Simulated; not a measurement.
# GaP (ordered beta-tin type): the structure under pressure, part 3 of 3

The task, for GaP (ordered beta-tin type): follow the structure under pressure.

DFT r2SCAN, scalar-relativistic, plane waves, PAW.

### 4 Cell and atoms relaxed at 49.6 GPa

It takes the final geometry of step 3.

The input, input.yaml:

```yaml
crystal:
  lattice:
    - [-2.2489902789, 2.2489902789, 1.2422820497]
    - [2.2489902789, -2.2489902789, 1.2422820497]
    - [2.2489902789, 2.2489902789, -1.2422820497]
  atoms:
    - { symbol: Ga, position: [0.0, 0.0, 0.0] }
    - { symbol: P, position: [0.75, 0.25, 0.5] }
scf:
  occupations: { method: gaussian, width: 0.1 }
output:
  forces: true
  stress: true
  eigenvalues: true
hamiltonian:
  xc: r2scan
basis:
  ecutwfc: 500
kpoints:
  mp_grid: { grid: [16, 16, 16] }
relax:
  f_tol: 0.005
  max_steps: 60
  cell: { stress_tol: 0.05, p_target: 49.6 }
```

Run with:

```sh
$ dft run input.yaml --threads 4 --pin off --max-ram 10240MiB --backend cpu --events-out ev --progress --plain --runs-dir out
```

Log:

```text
Warning: RAYON_NUM_THREADS=4 ignored (pool sized by the plan → 4); use --threads N
Engine: dft, x86_64-unknown-linux-gnu
Pseudopotentials: kind: paw
Pseudopotential: Ga, paw, valence charge 13, recommended cutoff 500 eV (meta_gga), Ga.paw
Pseudopotential: P, paw, valence charge 5, recommended cutoff 500 eV (meta_gga), P.paw
Functional definition: r2SCAN
  parameter k0 = 0.174
  parameter k1 = 0.065
  parameter a1 = 4.9479
  exchange = r2scan_x(k0 = k0, k1 = k1, a1 = a1)
  correlation = r2scan_c
Crystal: 2 atoms, lattice volume = 25.134 Å³
Basis set: ecut = 500 eV, 633 PW (Γ), exchange–correlation on 100×100×100 points (64 copies of the dense FFT grid, shifted against one another)
Bands: 13, of which v1, the nominal top of the filled ones, is band 9 counted from 1 (8 counted from 0)
Symmetry: 8 space group operations
Space group: I-4m2 (ITA 119), of the structure as read, at distance tolerance 2.9e-5 Å
k-points: 349 of 4096 (time reversal used)
Non-local potential: Ga, projectors of the file, l = 0: 2, l = 1: 2, l = 2: 3, l = 3: 1
Non-local potential: P, projectors of the file, l = 0: 2, l = 1: 2, l = 2: 2
PAW form: soft (Blöchl's): semilocal exchange-correlation on the pseudo side does not see the compensation charge
PAW frozen core: Ga, regenerated for the run's functional (the file was generated under x = pbe(κ = 0.804, μ = 0.2195149727645171), c = pbe(β = 0.06672455060314922))
PAW frozen core: P, regenerated for the run's functional (the file was generated under x = pbe(κ = 0.804, μ = 0.2195149727645171), c = pbe(β = 0.06672455060314922))
PAW one-centre angular grid: Ga, 590 points (default); XC on 160 Gauss nodes
PAW one-centre angular grid: P, 302 points (default); XC on 160 Gauss nodes
Initial density: superposition of atomic densities (neutral atoms: chi_scale 0, normalization atom), corrected by the library's trained network
Initial wavefunctions: pseudopotential atomic-orbital guess
Functional: x = r2scan, c = r2scan; τ floored in thin density (d = 2e-4 eV/Å³)
SCF iter   1: F=—  HF=-4548.418030 eV  |F-HF|=—  |Δ(HF+E_count)|=         —  Δρ=1.05e-2  dr2=1.66e-2  dr2_τ=1.61e-2  ethr=1.77e-3  ⟨swp⟩=5.9  Hψ=28812  notcnv=0
preconditioner: auto → none  [metal: Δε(μ)=0.062 eV  Ē_g=18.032 eV  σ=0.100 eV  W_gap=0.34  n_scr=4 (ndim 8)  ℏωp=31.4 eV  f_vac=0.000  D(μ)=0.31/eV (n_scr^D=0)  sad-step TF]
SCF iter   2: F=—  HF=-4548.488123 eV  |F-HF|=—  |Δ(HF+E_count)|=   7.01e-2  Δρ=3.59e-3  dr2=1.60e-3  dr2_τ=1.37e-4  ethr=9.24e-5  ⟨swp⟩=2.0  Hψ=11805  notcnv=0  defer=61
SCF iter   3: F=—  HF=-4548.488314 eV  |F-HF|=—  |Δ(HF+E_count)|=   1.91e-4  Δρ=2.44e-3  dr2=7.12e-4  dr2_τ=2.34e-5  ethr=8.90e-6  ⟨swp⟩=2.4  Hψ=6879  notcnv=0  defer=61
SCF iter   4: F=—  HF=-4548.488797 eV  |F-HF|=—  |Δ(HF+E_count)|=   4.83e-4  Δρ=4.81e-4  dr2=9.34e-5  dr2_τ=2.75e-6  ethr=3.95e-6  ⟨swp⟩=2.0  Hψ=6101  notcnv=0  defer=61
SCF iter   5: F=—  HF=-4548.488774 eV  |F-HF|=—  |Δ(HF+E_count)|=   2.28e-5  Δρ=6.76e-5  dr2=1.35e-6  dr2_τ=2.69e-8  ethr=5.19e-7  ⟨swp⟩=2.0  Hψ=5494  notcnv=0  defer=61
SCF iter   6: F=-4548.488774 eV  HF=-4548.488774 eV  |F-HF|=5.92e-8  |Δ(HF+E_count)|=   2.63e-7  Δρ=2.29e-5  dr2=8.20e-8  dr2_τ=2.30e-9  ethr=5.56e-10  ⟨swp⟩=4.4  Hψ=23547  notcnv=0
SCF 1 converged in 6 iterations: F = -4548.488774 eV  dr2 = 8.20e-8
relax step   1: F+E_penalty+E_count = -4548.48877372 eV  Δ(F+E_penalty+E_count) = +0.000e0 eV  max|allowed force component| = 6.939e-18 eV/Å  Δτ_max = 0.0000 Å  P = +42.690 GPa  Ω = 25.134 Å³  (6 SCF iters, dr2 threshold 1.00e-7 eV, accepted)
Crystal: 2 atoms, lattice volume = 24.492 Å³
Basis set: ecut = 500 eV, 617 PW (Γ), exchange–correlation on 100×100×100 points (64 copies of the dense FFT grid, shifted against one another)
Initial density: handed on by an earlier stage of this run
Initial wavefunctions: those handed on with the density
iter 1 solved again at ethr=1.24e-6 eV; its pass at ethr=3.10e-3 eV (dr2=2.24e-4 eV) is discarded
SCF iter   1: F=—  HF=-4548.298355 eV  |F-HF|=—  |Δ(HF+E_count)|=         —  Δρ=1.43e-3  dr2=2.28e-4  dr2_τ=1.54e-3  ethr=1.24e-6  ⟨swp⟩=1.5  Hψ=32521  notcnv=0
preconditioner: auto → none  [metal: Δε(μ)=0.040 eV  Ē_g=18.048 eV  σ=0.100 eV  W_gap=0.22  n_scr=4 (ndim 8)  ℏωp=31.8 eV  f_vac=0.000  D(μ)=0.31/eV (n_scr^D=0)]
SCF iter   2: F=—  HF=-4548.304104 eV  |F-HF|=—  |Δ(HF+E_count)|=   5.75e-3  Δρ=8.62e-4  dr2=1.72e-4  dr2_τ=5.87e-6  ethr=1.24e-6  ⟨swp⟩=2.0  Hψ=7690  notcnv=0
SCF iter   3: F=—  HF=-4548.304117 eV  |F-HF|=—  |Δ(HF+E_count)|=   1.32e-5  Δρ=3.21e-4  dr2=2.04e-5  dr2_τ=3.59e-7  ethr=9.58e-7  ⟨swp⟩=2.0  Hψ=5811  notcnv=0
SCF iter   4: F=—  HF=-4548.304126 eV  |F-HF|=—  |Δ(HF+E_count)|=   9.53e-6  Δρ=1.50e-4  dr2=2.89e-6  dr2_τ=7.78e-8  ethr=1.13e-7  ⟨swp⟩=2.0  Hψ=7656  notcnv=0
SCF iter   5: F=—  HF=-4548.304126 eV  |F-HF|=—  |Δ(HF+E_count)|=   1.63e-7  Δρ=3.82e-5  dr2=4.53e-7  dr2_τ=8.88e-9  ethr=1.61e-8  ⟨swp⟩=2.0  Hψ=7679  notcnv=0
SCF iter   6: F=-4548.304126 eV  HF=-4548.304126 eV  |F-HF|=1.62e-7  |Δ(HF+E_count)|=   1.81e-7  Δρ=1.74e-5  dr2=1.35e-7  dr2_τ=3.09e-10  ethr=1.11e-9  ⟨swp⟩=5.0  Hψ=21490  notcnv=0
SCF 2 converged in 6 iterations: F = -4548.304126 eV  dr2 = 1.35e-7
relax step   2: F+E_penalty+E_count = -4548.30412593 eV  Δ(F+E_penalty+E_count) = +1.846e-1 eV  max|allowed force component| = 6.939e-18 eV/Å  Δτ_max = 0.0000 Å  P = +49.809 GPa  Ω = 24.492 Å³  energy of the carried Pulay correction = +2.888e-4 eV  (6 SCF iters, dr2 threshold 2.00e-7 eV, accepted)
Crystal: 2 atoms, lattice volume = 24.508 Å³
iter 1 solved again at ethr=8.02e-9 eV; its pass at ethr=3.10e-3 eV (dr2=1.44e-6 eV) is discarded
SCF iter   1: F=—  HF=-4548.309211 eV  |F-HF|=—  |Δ(HF+E_count)|=         —  Δρ=7.46e-5  dr2=1.54e-6  dr2_τ=1.41e-6  ethr=8.02e-9  ⟨swp⟩=2.0  Hψ=30789  notcnv=0
preconditioner: auto → none  [metal: Δε(μ)=0.037 eV  Ē_g=18.061 eV  σ=0.100 eV  W_gap=0.20  n_scr=4 (ndim 8)  ℏωp=31.8 eV  f_vac=0.000  D(μ)=0.32/eV (n_scr^D=0)]
SCF iter   2: F=-4548.309215 eV  HF=-4548.309215 eV  |F-HF|=5.35e-8  |Δ(HF+E_count)|=   4.36e-6  Δρ=3.22e-5  dr2=1.77e-7  dr2_τ=1.84e-9  ethr=1.11e-9  ⟨swp⟩=3.4  Hψ=20477  notcnv=0
SCF 3 converged in 2 iterations: F = -4548.309215 eV  dr2 = 1.77e-7
relax step   3: F+E_penalty+E_count = -4548.30921492 eV  Δ(F+E_penalty+E_count) = -5.089e-3 eV  max|allowed force component| = 2.082e-17 eV/Å  Δτ_max = 0.0000 Å  P = +49.601 GPa  Ω = 24.508 Å³  energy of the carried Pulay correction = +2.809e-4 eV  (2 SCF iters, dr2 threshold 2.00e-7 eV, accepted)
iter 1 solved again at ethr=7.36e-9 eV; its pass at ethr=3.10e-3 eV (dr2=1.32e-6 eV) is discarded
SCF iter   1: F=—  HF=-4548.308997 eV  |F-HF|=—  |Δ(HF+E_count)|=         —  Δρ=7.51e-5  dr2=1.38e-6  dr2_τ=3.09e-7  ethr=7.36e-9  ⟨swp⟩=2.0  Hψ=30760  notcnv=0
preconditioner: auto → none  [metal: Δε(μ)=0.028 eV  Ē_g=18.060 eV  σ=0.100 eV  W_gap=0.16  n_scr=4 (ndim 8)  ℏωp=31.8 eV  f_vac=0.000  D(μ)=0.33/eV (n_scr^D=0)]
SCF iter   2: F=—  HF=-4548.308997 eV  |F-HF|=—  |Δ(HF+E_count)|=   1.44e-7  Δρ=2.84e-5  dr2=1.35e-7  dr2_τ=1.99e-9  ethr=7.36e-9  ⟨swp⟩=2.1  Hψ=5626  notcnv=0
SCF iter   3: F=-4548.308997 eV  HF=-4548.308997 eV  |F-HF|=1.13e-9  |Δ(HF+E_count)|=   9.12e-9  Δρ=8.17e-6  dr2=1.26e-8  dr2_τ=3.79e-10  ethr=1.67e-10  ⟨swp⟩=4.5  Hψ=16624  notcnv=0
SCF 4 converged in 3 iterations: F = -4548.308997 eV  dr2 = 1.26e-8
relax step   4: F+E_penalty+E_count = -4548.30899717 eV  Δ(F+E_penalty+E_count) = +2.178e-4 eV  max|allowed force component| = 1.388e-17 eV/Å  Δτ_max = 0.0000 Å  P = +49.597 GPa  Ω = 24.508 Å³  energy of the carried Pulay correction = +2.809e-4 eV  (3 SCF iters, dr2 threshold 3.00e-8 eV, accepted)
Initial wavefunctions: pseudopotential atomic-orbital guess (no wavefunctions were taken with the density)
iter 1 solved again at ethr=1.09e-7 eV; its pass at ethr=3.10e-3 eV (dr2=1.96e-5 eV) is discarded
SCF iter   1: F=—  HF=-4548.308728 eV  |F-HF|=—  |Δ(HF+E_count)|=         —  Δρ=4.10e-5  dr2=1.37e-7  dr2_τ=8.66e-8  ethr=1.09e-7  ⟨swp⟩=3.4  Hψ=41356  notcnv=0
SCF iter   2: F=—  HF=-4548.308728 eV  |F-HF|=—  |Δ(HF+E_count)|=   2.03e-8  Δρ=2.83e-5  dr2=8.10e-8  dr2_τ=3.64e-9  ethr=7.64e-10  ⟨swp⟩=2.0  Hψ=7622  notcnv=0
SCF iter   3: F=—  HF=-4548.308728 eV  |F-HF|=—  |Δ(HF+E_count)|=   4.82e-8  Δρ=6.87e-6  dr2=1.72e-8  dr2_τ=4.86e-10  ethr=4.50e-10  ⟨swp⟩=2.0  Hψ=7663  notcnv=0
SCF iter   4: F=—  HF=-4548.308728 eV  |F-HF|=—  |Δ(HF+E_count)|=   1.23e-8  Δρ=1.84e-6  dr2=3.70e-10  dr2_τ=7.94e-12  ethr=9.54e-11  ⟨swp⟩=2.0  Hψ=7652  notcnv=0
SCF iter   5: F=—  HF=-4548.308728 eV  |F-HF|=—  |Δ(HF+E_count)|=  3.57e-10  Δρ=4.02e-7  dr2=5.09e-11  dr2_τ=7.93e-13  ethr=2.05e-12  ⟨swp⟩=2.7  Hψ=7408  notcnv=0
SCF iter   6: F=-4548.308728 eV  HF=-4548.308728 eV  |F-HF|=1.82e-12  |Δ(HF+E_count)|=  1.27e-11  Δρ=1.15e-7  dr2=1.55e-12  dr2_τ=9.51e-14  ethr=1.00e-12  ⟨swp⟩=6.0  Hψ=20170  notcnv=0
SCF 5 converged in 6 iterations: F = -4548.308728 eV  dr2 = 1.55e-12
relax step   5: F+E_penalty+E_count = -4548.30872774 eV  Δ(F+E_penalty+E_count) = +2.694e-4 eV  max|allowed force component| = 6.939e-18 eV/Å  Δτ_max = 0.0000 Å  P = +49.591 GPa  Ω = 24.508 Å³  stress off target by 1.87e-2 GPa  SCF on the basis re-selected at this cell (its energy is not comparable with the rows above)  (6 SCF iters)
basis re-selected at this cell: Δ(F+E_penalty+E_count) = +2.694e-4 eV, ΔP = -0.007 GPa vs the last step (what re-selecting the basis moved, of the pressure what is left beyond the Pulay correction that the steps carried, after the strain that the cell walked since its last selection, with what the two solves' SCF thresholds leave and, on support functions, any second-order correction that the steps lacked; it is no measure of the basis error at this ecutwfc). This SCF's stress stands 1.87e-2 GPa from its target on what of the cell is left free (relax.cell.stress_tol is 5.00e-2 GPa) and its largest allowed force component is 6.94e-18 eV/Å (relax.f_tol is 5.00e-3 eV/Å): within both
SCF converged after 6 iterations
Free energy (F): -4548.308728 eV
Harris-Foulkes:  -4548.308728 eV  (|F-HF|=1.82e-12)
Internal energy: -4548.307077 eV  (E = F + TS)
E sigma→0 (E₀):  -4548.307902 eV
Entropy (-TS):   -0.001651 eV (-0.825 meV/atom)
Fermi energy:    15.444802 eV
--- Per-component energies (eV) ---
  E_band       = 57.557690
  E_kinetic    = 197.195969
  E_local      = -1752.901319  (includes V_loc(G=0)·N_el)
  E_nonlocal   = 459.380453
  E_hartree    = 853.877725
  E_xc         = -126.694376
  E_vxc        = -133.230770  (∫ρ·V_xc dr)
  E_paw        = -2576.693456  (= ΣΔE_a)
  E_vpaw       = -427.184162  (= ΣTr[D̂ρ^β])
  E_aug_tail   = -0.000041  (compensation charges beyond the density's cutoff)
  E_vtau       = 6.542097  (kinetic-family band-sum trace: ∫τ·v_τ [+ j·A + Jᵃ·Aᵃ] dr)
  E_ewald      = -1601.728120
  E_core_change = -0.743912  (= ΣΔE_core)
  E_smearing   = -0.001651  (= −TS)
  E_closure    = 0.000000  (closes the sum)
  Σ components = -4548.308728   (vs F -4548.308728, Δ=0.00e0)
--- Forces (eV/Å), atoms counted from 1 ---
  atom   1  Ga     0.00000000     0.00000000     0.00000000
  atom   2  P      0.00000000     0.00000000     0.00000000
  max |Σ_I F_I| component: 1.39e-17 eV/Å
--- Stress (GPa, compression-positive) ---
       49.595271       0.000000       0.000000
        0.000000      49.595271       0.000000
        0.000000       0.000000      49.581343
  P = ⅓ Tr σ = 49.5906 GPa (495.906 kbar)
--- Band table (eV; the first three rows and the last of 349) ---
  k-point 0: bands = ["-2.4450", "-1.2271", "-0.8613", "-0.7955", "-0.5377", "-0.5377", "11.3534", "11.3534", "13.5554", "17.9644", "23.1085", "26.6630", "27.0105"]
  k-point 1: bands = ["-2.3884", "-1.2277", "-0.8579", "-0.8009", "-0.5376", "-0.5360", "10.6207", "11.4184", "14.1269", "18.2530", "23.0336", "25.2527", "26.4142"]
  k-point 2: bands = ["-2.2201", "-1.2293", "-0.8481", "-0.8162", "-0.5369", "-0.5314", "9.3066", "11.6116", "14.9486", "19.1157", "22.7684", "23.8374", "25.5143"]
  k-point 348: bands = ["-1.6170", "-1.2863", "-0.5970", "-0.5037", "-0.5037", "3.6026", "6.3291", "6.3291", "7.4743", "21.1694", "22.7085", "31.3433", "31.3433"]
--- Relaxed structure (4 steps of the walk, 4 accepted, 1 SCFs on fresh bases) ---
  F+E_penalty+E_count = -4548.30872774 eV   max|allowed force component| = 6.939e-18 eV/Å   (the final SCF, on the basis selected at the relaxed cell)
  cell:  # Å, volume = 24.5075 Å³
    - [-2.2324136148715414, 2.2324136148715414, 1.2293917832427892]
    - [2.2324136148715414, -2.2324136148715414, 1.2293917832427892]
    - [2.2324136148715414, 2.2324136148715414, -1.2293917832427892]
  atoms:
    - { symbol: Ga, position: [3.365658158253273e-35, -1.9673921634679393e-34, -2.40598443064491e-34] }
    - { symbol: P, position: [0.75, 0.25, 0.5] }
```

Wall time 42 s (4 threads of Intel Xeon at 2.70GHz, shared host); peak memory 0.62 GiB.

The steps of the relaxation:

| step | E - E(step 1) (eV/cell) | largest force component (eV/Å) | pressure (GPa) | volume (Å³) |
| --- | --- | --- | --- | --- |
| 1 | 0.0000 | 0.0000 | 42.69 | 25.13 |
| 2 | 0.1846 | 0.0000 | 49.81 | 24.49 |
| 3 | 0.1796 | 0.0000 | 49.60 | 24.51 |
| 4 | 0.1798 | 0.0000 | 49.60 | 24.51 |
| 5 | 0.1800 | 0.0000 | 49.59 | 24.51 |

Step 1 is the start. Step 5 repeats the geometry before it on a plane-wave basis chosen anew for that cell, so its energy need not be comparable with the rows above.

Lengths and angles in the start's conventional setting:

«Before» is this run's own start.

|  | before | after | change |
| --- | --- | --- | --- |
| a (Å) | 4.498 | 4.465 | -0.7 % |
| b (Å) | 4.498 | 4.465 | -0.7 % |
| c (Å) | 2.485 | 2.459 | -1.0 % |
| volume (Å³/atom) | 12.57 | 12.25 | -2.5 % |
| shortest distance (Å) | 2.333 | 2.315 | -0.8 % |
| space group (0.01 Å) | I-4m2 | I-4m2 | same |

The run keeps the 8 symmetry operations of the start, so it could not have lowered the symmetry.

### 5 Summary of results

The summary covers parts 1 to 3.

| step | volume (Å³/atom) | pressure (GPa) | energy above the lowest (meV/atom) | gap on the mesh (eV) | time |
| --- | --- | --- | --- | --- | --- |
| 2 | 13.22 | 30.7 | 0.0 | 0.00 | 2 min |
| 3 | 12.57 | 42.7 | 147.7 | 0.00 | 61 s |
| 4 | 12.25 | 49.6 | 237.7 | 0.00 | 42 s |

**Reading.** From 30.7 to 49.6 GPa the volume falls by 7.3 %; both ends are metals on the mesh. The space group stays I-4m2, which the runs' symmetry holds.
